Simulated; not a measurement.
# Ca2Ir: the cost of one run

Program: an electronic-structure code. Level of theory: DFT PBE, scalar-relativistic, plane waves, PAW. These are calculated values, not measurements.

## (1) The starting structure

The structure is cubic, space group Fm-3m (No. 225). The conventional cell has a = 7.638 Å, b = 7.638 Å, c = 7.638 Å, α = 90.00°, β = 90.00°, γ = 90.00°. Ca (site symmetry -43m) has 4 Pb at 3.31 Å as nearest neighbours. Pb (site symmetry m-3m) is surrounded by 8 Ca at 3.31 Å.

Structure file:

```xyz
3
Lattice="0.0000 3.8190 3.8190 3.8190 0.0000 3.8190 3.8190 3.8190 0.0000" Properties=species:S:1:pos:R:3 pbc="T T T"
Ca    5.7285    5.7285    5.7285
Ca    1.9095    1.9095    1.9095
Pb    0.0000    0.0000    0.0000
```

It goes back to an entry of the Materials Project, which need not be the stable form.

It is the result of an earlier relaxation at this level (volume 37.13 Å³/atom; gap on the mesh: 0.65 eV).

## (2) Swap Pb → Ir

The start of Ca2Ir: fractional positions of relaxed Ca2Pb, cell scaled by 0.993, a guess from tabulated radii.

## (3) A first look at the start (Ca2Ir)

The input, input.yaml:

```yaml
crystal:
  lattice:
    - [0.0, 3.79230994, 3.79230994]
    - [3.79230994, 0.0, 3.79230994]
    - [3.79230994, 3.79230994, 0.0]
  atoms:
    - { symbol: Ca, position: [0.75, 0.75, 0.75] }
    - { symbol: Ca, position: [0.25, 0.25, 0.25] }
    - { symbol: Ir, position: [0.0, 0.0, 0.0] }
basis:
  ecutwfc: 420
kpoints:
  mp_grid: { grid: [4, 4, 4] }
hamiltonian:
  xc: pbe
scf:
  occupations: { method: gaussian, width: 0.1 }
output:
  forces: true
  stress: true
  eigenvalues: true
```

Q: Estimate wall time and peak memory on 1 thread of an Arm CPU, shared host.

About 1.6 s, with a peak of 0.31 GiB.
